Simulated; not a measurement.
# BaSm3O: from a guess to a relaxed structure, part 2 of 3

Aim: relax a trial structure of BaSm3O and see where it ends.

DFT PBE, scalar-relativistic, plane waves, PAW; 4f electrons in the core of a trivalent norm-conserving potential. Earlier steps stand in the parts before.

## Step 3: A loose first relaxation

Contents of input.yaml:

```yaml
crystal:
  lattice:
    - [5.13307798, 0.0, 0.0]
    - [0.0, 5.13307798, 0.0]
    - [0.0, 0.0, 5.13307798]
  atoms:
    - { symbol: Ba, position: [0.0, 0.0, 0.0] }
    - { symbol: Sm, position: [0.5, 0.0, 0.0] }
    - { symbol: Sm, position: [0.0, 0.5, 0.0] }
    - { symbol: Sm, position: [0.0, 0.0, 0.5] }
    - { symbol: O, position: [0.5, 0.5, 0.5] }
basis:
  ecutwfc: 690
kpoints:
  mp_grid: { grid: [4, 4, 4] }
hamiltonian:
  xc: pbe
  pseudopotentials:
    kind: paw
    paw: { Sm: "pseudopotentials/pbe/nc/lanthanide_3plus/Sm.nc.paw" }
scf:
  occupations: { method: gaussian, width: 0.1 }
  lower_state_search: "off"
output:
  forces: true
  stress: true
  eigenvalues: true
relax:
  adjacent_minimum: "off"
  f_tol: 0.04
  max_steps: 70
  cell: { stress_tol: 0.4 }
```

The run is started by

```
> dft run input.yaml --threads 1 --pin off --max-ram 2560MiB --backend cpu --events-out ev --progress --plain --runs-dir out
```

Output:

```text
Warning: RAYON_NUM_THREADS=1 ignored (pool sized by the plan → 1); use --threads N
Sm: read from a norm-conserving record beside PAW files; such a site has no one-centre terms, and under a hybrid no exact exchange with its core (scaled_semilocal), whatever hamiltonian.pseudopotentials.frozen_core_exchange says
Engine: dft, aarch64-unknown-linux-gnu
Pseudopotentials: kind: paw
Pseudopotential: Ba, paw, valence charge 10, recommended cutoff 420 eV (normal), Ba.paw
Pseudopotential: Sm, nc, valence charge 11, recommended cutoff 680.284656 eV (normal), <dir>
Pseudopotential: O, paw, valence charge 6, recommended cutoff 420 eV (normal), O.paw
Functional definition: PBE
  parameter kappa = 0.804
  parameter beta = 0.06672455060314922
  exchange = pbe_x(kappa = kappa, mu = beta*pi^2/3)
  correlation = pbe_c(beta = beta)
Crystal: 5 atoms, lattice volume = 135.249 Å³
Basis set: ecut = 690 eV, 5497 PW (Γ), exchange–correlation on 90×90×90 points (8 copies of the dense FFT grid, shifted against one another)
Bands: 30, of which v1, the nominal top of the filled ones, is band 25 counted from 1 (24 counted from 0)
Symmetry: 48 space group operations
Space group: Pm-3m (ITA 221), of the structure as read, at distance tolerance 5.1e-5 Å
k-points: 10 of 64
Non-local potential: Ba, projectors of the file, l = 0: 3, l = 1: 2, l = 2: 2, l = 3: 2
Non-local potential: Sm, projectors of the file, l = 0: 2, l = 1: 2, l = 2: 2, l = 3: 1
Non-local potential: O, projectors of the file, l = 0: 2, l = 1: 2, l = 2: 1
PAW form: soft (Blöchl's): semilocal exchange-correlation on the pseudo side does not see the compensation charge
PAW one-centre angular grid: Ba, 194 points (default); XC on 64 Gauss nodes
PAW one-centre angular grid: O, 110 points (default); XC on 64 Gauss nodes
Initial density: superposition of atomic densities (chi_scale 0.1, normalization cell, long waves kept (reshape's long-wave potential 0.04 eV rms))
Initial wavefunctions: pseudopotential atomic-orbital guess
Functional: x = pbe(κ = 0.804, μ = 0.2195149727645171), c = pbe(β = 0.06672455060314922)
SCF iter   1: F=—  HF=-9824.293928 eV  |F-HF|=—  |Δ(HF+E_count)|=         —  Δρ=2.89e-1  dr2=2.92e2  ethr=3.10e-3  ⟨swp⟩=10.9  Hψ=1969  notcnv=0
preconditioner: auto → Kerker (q_TF=auto, 2.304 Å⁻¹)  [metal: Δε(μ)=0.031 eV  Ē_g=3.695 eV  σ=0.100 eV  W_gap=0.17  n_scr=26 (ndim 8)  ℏωp=13.2 eV  f_vac=0.000  D(μ)=6.29/eV (n_scr^D=56)]
SCF iter   2: F=—  HF=-9787.189401 eV  |F-HF|=—  |Δ(HF+E_count)|=    3.71e1  Δρ=2.01e-1  dr2=4.75e1  ethr=3.10e-3  ⟨swp⟩=8.8  Hψ=2185  notcnv=0  defer=3
SCF iter   3: F=—  HF=-9777.903793 eV  |F-HF|=—  |Δ(HF+E_count)|=    9.29e0  Δρ=3.88e-2  dr2=7.72e0  ethr=3.10e-3  ⟨swp⟩=6.3  Hψ=958  notcnv=0  defer=1
SCF iter   4: F=—  HF=-9776.703786 eV  |F-HF|=—  |Δ(HF+E_count)|=    1.20e0  Δρ=2.62e-2  dr2=2.11e0  ethr=3.10e-3  ⟨swp⟩=4.6  Hψ=724  notcnv=0  defer=2
SCF iter   5: F=—  HF=-9776.246251 eV  |F-HF|=—  |Δ(HF+E_count)|=   4.58e-1  Δρ=1.72e-2  dr2=9.76e-1  ethr=3.10e-3  ⟨swp⟩=3.5  Hψ=708  notcnv=0  defer=3
SCF iter   6: F=—  HF=-9776.159085 eV  |F-HF|=—  |Δ(HF+E_count)|=   8.72e-2  Δρ=1.13e-2  dr2=1.89e-1  ethr=1.99e-3  ⟨swp⟩=3.7  Hψ=509  notcnv=0  defer=2
SCF iter   7: F=—  HF=-9776.143158 eV  |F-HF|=—  |Δ(HF+E_count)|=   1.59e-2  Δρ=5.17e-3  dr2=4.62e-2  ethr=3.86e-4  ⟨swp⟩=2.4  Hψ=585  notcnv=0  defer=2
SCF iter   8: F=—  HF=-9776.140491 eV  |F-HF|=—  |Δ(HF+E_count)|=   2.67e-3  Δρ=3.04e-3  dr2=1.59e-2  ethr=9.42e-5  ⟨swp⟩=1.9  Hψ=361  notcnv=0  defer=2
SCF iter   9: F=—  HF=-9776.139042 eV  |F-HF|=—  |Δ(HF+E_count)|=   1.45e-3  Δρ=9.82e-4  dr2=1.53e-3  ethr=3.25e-5  ⟨swp⟩=1.8  Hψ=361  notcnv=0  defer=2
SCF iter  10: F=—  HF=-9776.139002 eV  |F-HF|=—  |Δ(HF+E_count)|=   4.04e-5  Δρ=1.97e-4  dr2=9.27e-5  ethr=3.11e-6  ⟨swp⟩=2.4  Hψ=440  notcnv=0  defer=2
SCF iter  11: F=—  HF=-9776.138901 eV  |F-HF|=—  |Δ(HF+E_count)|=   1.01e-4  Δρ=3.05e-5  dr2=3.83e-6  ethr=1.89e-7  ⟨swp⟩=2.5  Hψ=440  notcnv=0  defer=2
SCF iter  12: F=—  HF=-9776.138901 eV  |F-HF|=—  |Δ(HF+E_count)|=   1.33e-7  Δρ=8.76e-6  dr2=1.73e-7  ethr=7.82e-9  ⟨swp⟩=2.7  Hψ=527  notcnv=0  defer=2
SCF iter  13: F=—  HF=-9776.138901 eV  |F-HF|=—  |Δ(HF+E_count)|=   7.31e-9  Δρ=8.04e-6  dr2=1.08e-7  ethr=2.04e-10  ⟨swp⟩=14.2  Hψ=2079  notcnv=0
SCF iter  14: F=-9776.138901 eV  HF=-9776.138901 eV  |F-HF|=6.15e-9  |Δ(HF+E_count)|=   1.01e-8  Δρ=2.22e-6  dr2=7.01e-9  ethr=2.04e-10  ⟨swp⟩=4.4  Hψ=1059  notcnv=0
SCF 1 converged in 14 iterations: F = -9776.138901 eV  dr2 = 7.01e-9
relax step   1: F+E_penalty+E_count = -9776.13890080 eV  Δ(F+E_penalty+E_count) = +0.000e0 eV  max|allowed force component| = 4.733e-29 eV/Å  Δτ_max = 0.0000 Å  P = +18.298 GPa  Ω = 135.249 Å³  (14 SCF iters, dr2 threshold 1.00e-7 eV, accepted)
Crystal: 5 atoms, lattice volume = 156.009 Å³
Basis set: ecut = 690 eV, 6403 PW (Γ), exchange–correlation on 90×90×90 points (8 copies of the dense FFT grid, shifted against one another)
Initial density: handed on by an earlier stage of this run
Initial wavefunctions: those handed on with the density
SCF iter   1: F=—  HF=-9779.029311 eV  |F-HF|=—  |Δ(HF+E_count)|=         —  Δρ=5.59e-2  dr2=1.03e1  ethr=3.10e-3  ⟨swp⟩=12.2  Hψ=1753  notcnv=0
preconditioner: auto → Kerker (q_TF=auto, 2.249 Å⁻¹)  [metal: Δε(μ)=0.014 eV  Ē_g=5.801 eV  σ=0.100 eV  W_gap=0.08  n_scr=26 (ndim 8)  ℏωp=13.6 eV  f_vac=0.000  D(μ)=5.53/eV (n_scr^D=32)]
SCF iter   2: F=—  HF=-9777.905137 eV  |F-HF|=—  |Δ(HF+E_count)|=    1.12e0  Δρ=1.30e-2  dr2=1.26e0  ethr=3.10e-3  ⟨swp⟩=2.5  Hψ=558  notcnv=0  defer=2
SCF iter   3: F=—  HF=-9777.733255 eV  |F-HF|=—  |Δ(HF+E_count)|=   1.72e-1  Δρ=1.13e-2  dr2=1.98e-1  ethr=2.57e-3  ⟨swp⟩=2.3  Hψ=471  notcnv=0  defer=2
SCF iter   4: F=—  HF=-9777.709301 eV  |F-HF|=—  |Δ(HF+E_count)|=   2.40e-2  Δρ=7.06e-3  dr2=2.05e-1  ethr=4.04e-4  ⟨swp⟩=2.3  Hψ=508  notcnv=0  defer=2
SCF iter   5: F=—  HF=-9777.691851 eV  |F-HF|=—  |Δ(HF+E_count)|=   1.75e-2  Δρ=1.89e-3  dr2=2.29e-2  ethr=4.04e-4  ⟨swp⟩=1.8  Hψ=324  notcnv=0  defer=2
SCF iter   6: F=—  HF=-9777.689182 eV  |F-HF|=—  |Δ(HF+E_count)|=   2.67e-3  Δρ=3.59e-4  dr2=2.64e-4  ethr=4.68e-5  ⟨swp⟩=2.0  Hψ=424  notcnv=0
SCF iter   7: F=—  HF=-9777.688963 eV  |F-HF|=—  |Δ(HF+E_count)|=   2.18e-4  Δρ=1.34e-4  dr2=4.29e-5  ethr=5.39e-7  ⟨swp⟩=2.5  Hψ=555  notcnv=0
SCF iter   8: F=—  HF=-9777.688967 eV  |F-HF|=—  |Δ(HF+E_count)|=   3.94e-6  Δρ=1.57e-5  dr2=8.18e-7  ethr=8.75e-8  ⟨swp⟩=1.9  Hψ=395  notcnv=0
SCF iter   9: F=—  HF=-9777.688968 eV  |F-HF|=—  |Δ(HF+E_count)|=   1.64e-7  Δρ=1.79e-5  dr2=8.16e-7  ethr=1.02e-9  ⟨swp⟩=10.2  Hψ=1740  notcnv=0
SCF iter  10: F=-9777.688968 eV  HF=-9777.688968 eV  |F-HF|=2.49e-9  |Δ(HF+E_count)|=   5.49e-8  Δρ=7.69e-7  dr2=2.90e-9  ethr=1.02e-9  ⟨swp⟩=3.6  Hψ=1121  notcnv=0
SCF 2 converged in 10 iterations: F = -9777.688968 eV  dr2 = 2.90e-9
relax step   2: F+E_penalty+E_count = -9777.68896752 eV  Δ(F+E_penalty+E_count) = -1.550e0 eV  max|allowed force component| = 5.588e-30 eV/Å  Δτ_max = 0.0000 Å  P = +6.867 GPa  Ω = 156.009 Å³  energy of the carried Pulay correction = -3.713e-4 eV  (10 SCF iters, dr2 threshold 5.00e-7 eV, accepted)
Crystal: 5 atoms, lattice volume = 171.807 Å³
Basis set: ecut = 690 eV, 7075 PW (Γ), exchange–correlation on 90×90×90 points (8 copies of the dense FFT grid, shifted against one another)
SCF iter   1: F=—  HF=-9778.685316 eV  |F-HF|=—  |Δ(HF+E_count)|=         —  Δρ=3.97e-2  dr2=5.56e0  ethr=3.10e-3  ⟨swp⟩=10.9  Hψ=1602  notcnv=0
preconditioner: auto → Kerker (q_TF=auto, 2.214 Å⁻¹)  [metal: Δε(μ)=0.085 eV  Ē_g=2.308 eV  σ=0.100 eV  W_gap=0.40  n_scr=26 (ndim 8)  ℏωp=11.0 eV  f_vac=0.000  D(μ)=5.14/eV (n_scr^D=32)]
SCF iter   2: F=—  HF=-9778.192770 eV  |F-HF|=—  |Δ(HF+E_count)|=   4.93e-1  Δρ=9.28e-3  dr2=6.30e-1  ethr=3.10e-3  ⟨swp⟩=2.3  Hψ=466  notcnv=0  defer=2
SCF iter   3: F=—  HF=-9778.118351 eV  |F-HF|=—  |Δ(HF+E_count)|=   7.44e-2  Δρ=5.86e-3  dr2=7.68e-2  ethr=1.29e-3  ⟨swp⟩=2.1  Hψ=336  notcnv=0  defer=2
SCF iter   4: F=—  HF=-9778.104275 eV  |F-HF|=—  |Δ(HF+E_count)|=   1.41e-2  Δρ=3.55e-3  dr2=5.21e-2  ethr=1.57e-4  ⟨swp⟩=3.0  Hψ=570  notcnv=0  defer=2
SCF iter   5: F=—  HF=-9778.099842 eV  |F-HF|=—  |Δ(HF+E_count)|=   4.43e-3  Δρ=5.46e-4  dr2=1.60e-3  ethr=1.06e-4  ⟨swp⟩=1.7  Hψ=343  notcnv=0  defer=2
SCF iter   6: F=—  HF=-9778.099695 eV  |F-HF|=—  |Δ(HF+E_count)|=   1.47e-4  Δρ=1.33e-4  dr2=3.87e-5  ethr=3.26e-6  ⟨swp⟩=2.5  Hψ=519  notcnv=0  defer=2
SCF iter   7: F=—  HF=-9778.099507 eV  |F-HF|=—  |Δ(HF+E_count)|=   1.88e-4  Δρ=3.93e-5  dr2=4.66e-6  ethr=7.90e-8  ⟨swp⟩=2.7  Hψ=498  notcnv=0  defer=2
SCF iter   8: F=—  HF=-9778.099509 eV  |F-HF|=—  |Δ(HF+E_count)|=   1.72e-6  Δρ=1.34e-5  dr2=6.09e-7  ethr=9.51e-9  ⟨swp⟩=2.0  Hψ=453  notcnv=0  defer=2
SCF iter   9: F=-9778.099509 eV  HF=-9778.099509 eV  |F-HF|=2.12e-8  |Δ(HF+E_count)|=   1.53e-8  Δρ=3.07e-6  dr2=3.08e-8  ethr=1.02e-9  ⟨swp⟩=8.6  Hψ=1454  notcnv=0
SCF 3 converged in 9 iterations: F = -9778.099509 eV  dr2 = 3.08e-8
relax step   3: F+E_penalty+E_count = -9778.09950905 eV  Δ(F+E_penalty+E_count) = -4.105e-1 eV  max|allowed force component| = 8.756e-30 eV/Å  Δτ_max = 0.0000 Å  P = +1.882 GPa  Ω = 171.807 Å³  energy of the carried Pulay correction = -6.205e-4 eV  (9 SCF iters, dr2 threshold 5.00e-7 eV, accepted)
Crystal: 5 atoms, lattice volume = 178.632 Å³
Basis set: ecut = 690 eV, 7249 PW (Γ), exchange–correlation on 90×90×90 points (8 copies of the dense FFT grid, shifted against one another)
iter 1 solved again at ethr=2.27e-3 eV; its pass at ethr=3.10e-3 eV (dr2=1.11e0 eV) is discarded
SCF iter   1: F=—  HF=-9778.243551 eV  |F-HF|=—  |Δ(HF+E_count)|=         —  Δρ=1.78e-2  dr2=1.13e0  ethr=2.27e-3  ⟨swp⟩=1.8  Hψ=1741  notcnv=0
preconditioner: auto → Kerker (q_TF=auto, 2.199 Å⁻¹)  [metal: Δε(μ)=0.027 eV  Ē_g=2.029 eV  σ=0.100 eV  W_gap=0.15  n_scr=26 (ndim 8)  ℏωp=10.8 eV  f_vac=0.000  D(μ)=5.58/eV (n_scr^D=32)]
SCF iter   2: F=—  HF=-9778.163735 eV  |F-HF|=—  |Δ(HF+E_count)|=   7.98e-2  Δρ=5.11e-3  dr2=1.49e-1  ethr=2.27e-3  ⟨swp⟩=1.8  Hψ=337  notcnv=0
SCF iter   3: F=—  HF=-9778.149209 eV  |F-HF|=—  |Δ(HF+E_count)|=   1.45e-2  Δρ=1.82e-3  dr2=9.18e-3  ethr=3.05e-4  ⟨swp⟩=1.7  Hψ=381  notcnv=0  defer=1
SCF iter   4: F=—  HF=-9778.147376 eV  |F-HF|=—  |Δ(HF+E_count)|=   1.83e-3  Δρ=8.73e-4  dr2=3.13e-3  ethr=1.87e-5  ⟨swp⟩=2.4  Hψ=530  notcnv=0  defer=1
SCF iter   5: F=—  HF=-9778.147173 eV  |F-HF|=—  |Δ(HF+E_count)|=   2.04e-4  Δρ=4.14e-4  dr2=4.18e-4  ethr=6.39e-6  ⟨swp⟩=1.9  Hψ=398  notcnv=0  defer=1
SCF iter   6: F=—  HF=-9778.147018 eV  |F-HF|=—  |Δ(HF+E_count)|=   1.55e-4  Δρ=1.24e-4  dr2=3.98e-5  ethr=8.53e-7  ⟨swp⟩=2.1  Hψ=355  notcnv=0  defer=1
SCF iter   7: F=-9778.147019 eV  HF=-9778.147019 eV  |F-HF|=1.29e-7  |Δ(HF+E_count)|=   1.47e-6  Δρ=1.08e-5  dr2=2.60e-7  ethr=1.02e-9  ⟨swp⟩=8.5  Hψ=1911  notcnv=0
SCF 4 converged in 7 iterations: F = -9778.147019 eV  dr2 = 2.60e-7
relax step   4: F+E_penalty+E_count = -9778.14701921 eV  Δ(F+E_penalty+E_count) = -4.751e-2 eV  max|allowed force component| = 7.461e-30 eV/Å  Δτ_max = 0.0000 Å  P = +0.408 GPa  Ω = 178.632 Å³  energy of the carried Pulay correction = -7.205e-4 eV  (7 SCF iters, dr2 threshold 5.00e-7 eV, accepted)
Crystal: 5 atoms, lattice volume = 180.829 Å³
Basis set: ecut = 690 eV, 7441 PW (Γ), exchange–correlation on 90×90×90 points (8 copies of the dense FFT grid, shifted against one another)
iter 1 solved again at ethr=2.52e-4 eV; its pass at ethr=3.10e-3 eV (dr2=1.23e-1 eV) is discarded
SCF iter   1: F=—  HF=-9778.159555 eV  |F-HF|=—  |Δ(HF+E_count)|=         —  Δρ=5.91e-3  dr2=1.25e-1  ethr=2.52e-4  ⟨swp⟩=2.0  Hψ=1613  notcnv=0
preconditioner: auto → Kerker (q_TF=auto, 2.195 Å⁻¹)  [metal: Δε(μ)=0.052 eV  Ē_g=1.929 eV  σ=0.100 eV  W_gap=0.28  n_scr=26 (ndim 8)  ℏωp=10.7 eV  f_vac=0.000  D(μ)=6.27/eV (n_scr^D=56)]
SCF iter   2: F=—  HF=-9778.151621 eV  |F-HF|=—  |Δ(HF+E_count)|=   7.93e-3  Δρ=1.90e-3  dr2=1.82e-2  ethr=2.52e-4  ⟨swp⟩=2.0  Hψ=326  notcnv=0
SCF iter   3: F=—  HF=-9778.150036 eV  |F-HF|=—  |Δ(HF+E_count)|=   1.58e-3  Δρ=4.30e-4  dr2=7.06e-4  ethr=3.71e-5  ⟨swp⟩=1.9  Hψ=330  notcnv=0
SCF iter   4: F=—  HF=-9778.149873 eV  |F-HF|=—  |Δ(HF+E_count)|=   1.63e-4  Δρ=1.18e-4  dr2=6.22e-5  ethr=1.44e-6  ⟨swp⟩=2.0  Hψ=499  notcnv=0
SCF iter   5: F=—  HF=-9778.149753 eV  |F-HF|=—  |Δ(HF+E_count)|=   1.20e-4  Δρ=9.63e-5  dr2=2.24e-5  ethr=1.27e-7  ⟨swp⟩=2.2  Hψ=428  notcnv=0
SCF iter   6: F=-9778.149753 eV  HF=-9778.149753 eV  |F-HF|=6.29e-8  |Δ(HF+E_count)|=   2.32e-7  Δρ=8.26e-6  dr2=1.59e-7  ethr=8.51e-10  ⟨swp⟩=7.8  Hψ=1847  notcnv=0
SCF 5 converged in 6 iterations: F = -9778.149753 eV  dr2 = 1.59e-7
relax step   5: F+E_penalty+E_count = -9778.14975306 eV  Δ(F+E_penalty+E_count) = -2.734e-3 eV  max|allowed force component| = 6.945e-29 eV/Å  Δτ_max = 0.0000 Å  P = -0.000 GPa  Ω = 180.829 Å³  energy of the carried Pulay correction = -7.518e-4 eV  (6 SCF iters, dr2 threshold 4.17e-7 eV, accepted)
Basis set: ecut = 690 eV, 7441 PW (Γ), exchange–correlation on 100×100×100 points (8 copies of the dense FFT grid, shifted against one another)
Initial wavefunctions: pseudopotential atomic-orbital guess (no wavefunctions were taken with the density)
iter 1 solved again at ethr=1.14e-6 eV; its pass at ethr=3.10e-3 eV (dr2=5.59e-4 eV) is discarded
SCF iter   1: F=—  HF=-9778.176982 eV  |F-HF|=—  |Δ(HF+E_count)|=         —  Δρ=5.57e-4  dr2=4.29e-5  ethr=1.14e-6  ⟨swp⟩=4.2  Hψ=2451  notcnv=0
preconditioner: auto → Kerker (q_TF=auto, 2.195 Å⁻¹)  [metal: Δε(μ)=0.039 eV  Ē_g=1.900 eV  σ=0.100 eV  W_gap=0.21  n_scr=26 (ndim 8)  ℏωp=10.7 eV  f_vac=0.000  D(μ)=6.54/eV (n_scr^D=56)]
SCF iter   2: F=—  HF=-9778.177350 eV  |F-HF|=—  |Δ(HF+E_count)|=   3.68e-4  Δρ=2.91e-4  dr2=1.14e-5  ethr=8.76e-8  ⟨swp⟩=2.7  Hψ=545  notcnv=0
SCF iter   3: F=—  HF=-9778.177466 eV  |F-HF|=—  |Δ(HF+E_count)|=   1.16e-4  Δρ=7.51e-6  dr2=4.01e-8  ethr=2.33e-8  ⟨swp⟩=2.0  Hψ=550  notcnv=0
SCF iter   4: F=—  HF=-9778.177153 eV  |F-HF|=—  |Δ(HF+E_count)|=   3.13e-4  Δρ=1.82e-6  dr2=6.68e-9  ethr=8.19e-11  ⟨swp⟩=3.1  Hψ=603  notcnv=0
iter 5 did not close the SCF: its close was put off for the readings that it lacked (scf_convergence_deferred on its scf_iter line)
SCF iter   5: F=-9778.177153 eV  HF=-9778.177153 eV  |F-HF|=5.51e-10  |Δ(HF+E_count)|=  9.46e-10  Δρ=5.24e-7  dr2=5.89e-10  ethr=1.36e-11  ⟨swp⟩=2.1  Hψ=412  notcnv=0
SCF iter   6: F=-9778.177153 eV  HF=-9778.177153 eV  |F-HF|=1.27e-11  |Δ(HF+E_count)|=  6.68e-10  Δρ=1.36e-7  dr2=6.15e-11  ethr=1.20e-12  ⟨swp⟩=4.0  Hψ=1273  notcnv=0
SCF 6 converged in 6 iterations: F = -9778.177153 eV  dr2 = 6.15e-11
relax step   6: F+E_penalty+E_count = -9778.17715313 eV  Δ(F+E_penalty+E_count) = -2.740e-2 eV  max|allowed force component| = 4.765e-29 eV/Å  Δτ_max = 0.0000 Å  P = +0.291 GPa  Ω = 180.829 Å³  stress off target by 2.91e-1 GPa  SCF on the basis re-selected at this cell (its energy is not comparable with the rows above)  (6 SCF iters)
basis re-selected at this cell: Δ(F+E_penalty+E_count) = -2.740e-2 eV, ΔP = +0.291 GPa vs the last step (what re-selecting the basis moved, of the pressure what is left beyond the Pulay correction that the steps carried, after the strain that the cell walked since its last selection, with what the two solves' SCF thresholds leave and, on support functions, any second-order correction that the steps lacked; it is no measure of the basis error at this ecutwfc). The dense FFT grid was sized anew with the basis: this SCF ran on 50×50×50 points, the steps before it on 45×45×45, so part of this shift can come from that change (see relax.cell in the input reference). This SCF's stress stands 2.91e-1 GPa from its target on what of the cell is left free (relax.cell.stress_tol is 4.00e-1 GPa) and its largest allowed force component is 4.76e-29 eV/Å (relax.f_tol is 4.00e-2 eV/Å): within both
SCF converged after 6 iterations
Free energy (F): -9778.177153 eV
Harris-Foulkes:  -9778.177153 eV  (|F-HF|=1.27e-11)
Internal energy: -9778.144462 eV  (E = F + TS)
E sigma→0 (E₀):  -9778.160808 eV
Entropy (-TS):   -0.032691 eV (-6.538 meV/atom)
Fermi energy:    7.398498 eV
--- Per-component energies (eV) ---
  E_band       = -458.156363
  E_kinetic    = 1124.676616
  E_local      = -2735.671255  (includes V_loc(G=0)·N_el)
  E_nonlocal   = 207.092901
  E_hartree    = 902.722819
  E_xc         = -1055.590682
  E_vxc        = -789.475155  (∫ρ·V_xc dr)
  E_paw        = -5383.463392  (= ΣΔE_a)
  E_vpaw       = -70.225366  (= ΣTr[D̂ρ^β])
  E_aug_tail   = 0.000248  (compensation charges beyond the density's cutoff)
  E_ewald      = -2837.911717
  E_smearing   = -0.032691  (= −TS)
  E_closure    = -0.000000  (closes the sum)
  Σ components = -9778.177153   (vs F -9778.177153, Δ=0.00e0)
--- Forces (eV/Å), atoms counted from 1 ---
  atom   1  Ba    -0.00000000     0.00000000     0.00000000
  atom   2  Sm     0.00000000    -0.00000000     0.00000000
  atom   3  Sm    -0.00000000     0.00000000    -0.00000000
  atom   4  Sm     0.00000000    -0.00000000    -0.00000000
  atom   5  O     -0.00000000    -0.00000000     0.00000000
  max |Σ_I F_I| component: 1.42e-29 eV/Å
--- Stress (GPa, compression-positive) ---
        0.290985       0.000000       0.000000
        0.000000       0.290985      -0.000000
        0.000000      -0.000000       0.290985
  P = ⅓ Tr σ = 0.2910 GPa (2.910 kbar)
--- Band table (eV; the first three rows and the last of 10) ---
  k-point 0: bands = ["-34.5746", "-34.5346", "-34.5346", "-20.4734", "-14.5521", "-14.5521", "-14.5521", "-13.8647", "-13.8647", "-13.8647", "-13.8603", "-13.8603", "-13.8603", "-8.0666", "-5.2192", "-5.2192", "-5.2192", "5.1201", "5.2009", "5.2009", "5.2009", "6.3254", "6.3254", "6.3254", "6.4008", "6.4008", "7.4332", "7.4332", "8.6541", "9.6709"]
  k-point 1: bands = ["-34.5694", "-34.5392", "-34.5346", "-20.5353", "-14.5407", "-14.5407", "-14.2918", "-13.8742", "-13.8742", "-13.8689", "-13.8660", "-13.8621", "-13.8621", "-8.0652", "-5.7964", "-5.2443", "-5.2443", "5.2415", "5.2490", "5.5502", "5.5502", "6.3843", "6.3892", "6.3892", "6.5320", "7.0582", "7.6629", "7.8866", "8.7362", "9.3881"]
  k-point 2: bands = ["-34.5613", "-34.5467", "-34.5346", "-20.5946", "-14.5290", "-14.5290", "-13.9707", "-13.9218", "-13.8858", "-13.8858", "-13.8672", "-13.8622", "-13.8622", "-8.0637", "-6.3494", "-5.2690", "-5.2690", "5.2572", "5.3000", "5.8589", "5.8589", "6.6452", "6.7689", "6.7689", "6.9287", "7.0883", "8.1357", "8.2425", "8.3468", "8.3468"]
  k-point 9: bands = ["-34.5466", "-34.5466", "-34.5466", "-20.8229", "-14.1353", "-14.1353", "-13.9890", "-13.9890", "-13.9890", "-13.7843", "-13.7843", "-13.7843", "-13.6514", "-8.0638", "-6.4563", "-6.4563", "-6.4563", "6.1006", "6.1006", "6.1006", "7.0211", "7.0211", "7.0211", "7.3529", "7.8984", "7.8984", "7.8984", "8.5474", "8.5474", "8.5474"]
--- Relaxed structure (5 steps of the walk, 5 accepted, 1 SCFs on fresh bases) ---
  F+E_penalty+E_count = -9778.17715313 eV   max|allowed force component| = 4.765e-29 eV/Å   (the final SCF, on the basis selected at the relaxed cell)
  cell:  # Å, volume = 180.8293 Å³
    - [5.654873658120689, 4.5500094936148454e-33, 4.1728482128390106e-33]
    - [3.522846856608319e-33, 5.654873658120689, -5.135813185032629e-34]
    - [4.1728482128390106e-33, -6.419766481290786e-34, 5.654873658120689]
  atoms:
    - { symbol: Ba, position: [3.19357581822236e-33, -5.662390646955212e-34, 9.81772867556504e-35] }
    - { symbol: Sm, position: [0.49999999999999994, 4.9682709762624745e-34, -8.942262424238071e-35] }
    - { symbol: Sm, position: [-1.2556687376128037e-33, 0.49999999999999994, -1.019292849755756e-34] }
    - { symbol: Sm, position: [-1.2525420724295297e-33, -9.723928720057922e-35, 0.49999999999999994] }
    - { symbol: O, position: [0.49999999999999994, 0.49999999999999994, 0.49999999999999994] }
```

Run time: 47 s. Hardware: 1 thread of Arm Neoverse V1, shared host; peak memory 0.5 GiB.

Relaxation path:

| step | energy from step 1 (eV/cell) | largest force component (eV/Å) | pressure (GPa) | volume (Å³) |
| --- | --- | --- | --- | --- |
| 1 | 0.0000 | 0.0000 | 18.30 | 135.25 |
| 2 | -1.5501 | 0.0000 | 6.87 | 156.01 |
| 3 | -1.9606 | 0.0000 | 1.88 | 171.81 |
| 4 | -2.0081 | 0.0000 | 0.41 | 178.63 |
| 5 | -2.0109 | 0.0000 | 0.00 | 180.83 |
| 6 | -2.0383 | 0.0000 | 0.29 | 180.83 |

Step 1 is the start. Step 6 repeats the geometry before it on a plane-wave basis chosen anew for that cell, so its energy need not be comparable with the rows above.

|  | before | after | change |
| --- | --- | --- | --- |
| a (Å) | 5.133 | 5.655 | +10.2 % |
| b (Å) | 5.133 | 5.655 | +10.2 % |
| c (Å) | 5.133 | 5.655 | +10.2 % |
| volume (Å³/atom) | 27.05 | 36.17 | +33.7 % |
| shortest distance (Å) | 2.567 | 2.827 | +10.2 % |
| space group (0.01 Å) | Pm-3m | Pm-3m | same |

The run keeps the 48 symmetry operations of the start, so it could not have lowered the symmetry.

(Continued in part 3 of 3.)
